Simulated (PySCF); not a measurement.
**[SnF3]− (SMILES [F][Sn-]([F])[F]): levels of theory compared**

Aim: a comparison of 6 runs (B2PLYP/STO-3G, B3LYP/STO-3G, wB97X-V/STO-3G, NEVPT2(2,2)/STO-3G, CISD/STO-3G, FCI/STO-3G) of [SnF3]−. Input form: a Python script.

Program for the calculation: PySCF 2.14.0.

19 further runs of the same task are left out: 9 that didn't finish, 10 set aside as unsound or not needed.

### Step 1. The molecule

[SnF3]−: 4 atoms, total charge -1, spin state singlet. SMILES: `[F][Sn-]([F])[F]`. Geometry: a GFN2-xTB relaxation, a rough one for these elements and not checked as a minimum.

Bond lengths: Sn1–F2 2.257 Å, Sn1–F3 2.256 Å, Sn1–F4 2.256 Å. Angles: F2–Sn1–F3 112.6°, F2–Sn1–F4 112.6°, F3–Sn1–F4 112.5°.

### Step 2. A single-point energy at B2PLYP/STO-3G (run 1)

File input.py:

```python
from pyscf import gto, dft, mp

mol = gto.M(
    atom='Sn -0.003600 0.003250 0.470980; F 2.168720 -0.038430 -0.140950; F -1.050450 1.893510 -0.178070; F -1.114670 -1.858330 -0.151950',
    spin=0,
    verbose=4,
    max_memory=1860,
    charge=-1,
    basis='sto-3g',
)

mf = dft.RKS(mol, xc='0.53*HF + 0.47*B88, 0.73*LYP')
mf.conv_tol = 1e-10
mf.grids.level = 5
mf.kernel()
if not mf.converged:
    mf = mf.newton().run(mf.mo_coeff, mf.mo_occ)

pt = mp.MP2(mf, frozen=21).run()
e_final = mf.e_tot + 0.27 * pt.e_corr
print('PT2 part  %.8f' % (0.27 * pt.e_corr))
print('Final energy', e_final)
```

The run is started by

```sh
$ OMP_NUM_THREADS=1 python input.py
```

Output:

```text
PySCF version 2.14.0

[... 74 lines left out ...]
converged SCF energy = -6259.41197857674
[... 1 line left out ...]
******** <class 'pyscf.mp.mp2.RMP2'> ********
nocc = 18, nmo = 21
frozen orbitals 21
E(RMP2) = -6259.56872789862  E_corr = -0.156749321885447
E(SCS-RMP2) = -6259.58744195963  E_corr = -0.175463382895808
E_corr(same-spin) = -0.0145797731154554
E_corr(oppo-spin) = -0.142169548769991
PT2 part  -0.04232232
Final energy -6259.454300893647
```

Wall time 6.6 s (1 thread of Arm Neoverse V1, shared host); peak memory 0.29 GiB.

### Step 3. A single-point energy at B3LYP/STO-3G (run 2)

File run.py:

```python
from pyscf import gto, dft

mol = gto.M(
    atom='Sn -0.003600 0.003250 0.470980; F 2.168720 -0.038430 -0.140950; F -1.050450 1.893510 -0.178070; F -1.114670 -1.858330 -0.151950',
    max_memory=1860,
    verbose=4,
    charge=-1,
    basis='sto-3g',
)

mf = dft.RKS(mol, xc='b3lyp')
mf.conv_tol = 1e-10
mf.grids.level = 5
mf.kernel()
if not mf.converged:
    mf = mf.newton().run(mf.mo_coeff, mf.mo_occ)

energy = mf.e_tot
print('E = %.10f Eh' % energy)
```

The run is started by

```sh
$ OMP_NUM_THREADS=1 python run.py
```

Output:

```text
PySCF version 2.14.0

[... 72 lines left out ...]
converged SCF energy = -6260.24295528822
E = -6260.2429552882 Eh
```

Wall time 6.6 s (1 thread of Arm Neoverse V1, shared host); peak memory 0.29 GiB.

Runs 3 to 5 aren't shown in full; the table further down has their settings and results.

### Step 4. The energy at FCI/STO-3G (run 6)

File start.xyz:

```xyz
4
F3Sn
Sn    -0.003600     0.003250     0.470980
F      2.168720    -0.038430    -0.140950
F     -1.050450     1.893510    -0.178070
F     -1.114670    -1.858330    -0.151950
```

File calc.py:

```python
from pyscf import gto, scf, mcscf

mol = gto.Mole()
mol.atom = 'start.xyz'
mol.max_memory = 1860
mol.spin = 0
mol.charge = -1
mol.basis = 'sto-3g'
mol.verbose = 3
mol.build()

mf = scf.RHF(mol)
mf.conv_tol = 1e-10
mf.kernel()
if not mf.converged:
    mf = mf.newton().run(mf.mo_coeff, mf.mo_occ)

cas = mcscf.CASCI(mf, mf.mo_coeff.shape[-1] - 21, (mol.nelec[0] - 21, mol.nelec[1] - 21))  # full CI above the frozen core
cas.fix_spin_(ss=0.0)
cas.kernel()
e_tot = cas.e_tot
print('Final energy', e_tot)
```

The run is started by

```sh
$ OMP_NUM_THREADS=1 python calc.py
```

Output:

```text
converged SCF energy = -6257.11109940435
CASCI E = -6257.25299405796  E(CI) = -228.450089410823  S^2 = 0.0000000
Final energy -6257.25299405796
```

Run time: 6.9 min. Hardware: 1 thread of Arm Neoverse V1, shared host; peak memory 0.51 GiB.

### Step 5. The series

```
run               level  frozen core orbitals  nlc grid   energy (Eh)  HOMO energy (eV)  LUMO energy (eV)  HOMO–LUMO gap (eV)  wall time
  1       B2PLYP/STO-3G                    21         –  -6259.454301              4.69             10.58                5.89      6.6 s
  2        B3LYP/STO-3G                     –         –  -6260.242955              5.83              9.25                3.41      6.6 s
  3      wB97X-V/STO-3G                     –         1  -6259.892753              3.62             11.60                7.98       32 s
  4  NEVPT2(2,2)/STO-3G                     –         –  -6257.214852              3.17             12.74                9.56      1.9 s
  5         CISD/STO-3G                    21         –  -6257.235403              3.17             12.74                9.56        1 s
  6          FCI/STO-3G                    21         –  -6257.252994              3.17             12.74                9.56    6.9 min
```

### Step 6. What came out

| quantity | value |
| --- | --- |
| run 6: total energy | -6257.25299 Eh |
| run 6: HOMO energy (Hartree–Fock orbitals) | 3.17 eV |
| run 6: LUMO energy (Hartree–Fock orbitals) | 12.74 eV |
| run 6: HOMO–LUMO gap (to an unbound level, set by the basis) | 9.56 eV |
| run 6: correlation energy (21 core orbitals frozen) | -141.9 mEh |

Against full CI in this basis: CISD +17.6 mEh. Over runs 1, 2, 3 the HOMO–LUMO gap runs from 3.41 eV (B3LYP/STO-3G) to 7.98 eV (wB97X-V/STO-3G). The empty levels of an anion lie above zero and hang on the basis. Totals of different functionals can't be ranked against each other. In runs 1, 2, 3, 4, 5, 6 the HOMO lies above zero, so the outermost electron may be held by the basis alone. In runs 1, 2, 3, 4, 5, 6 the basis is minimal, so the values are rough. In runs 1, 2, 3, 4, 5, 6 relativity is left out where basis or elements ask for it. All runs together took 7.7 min, the longest 6.9 min.
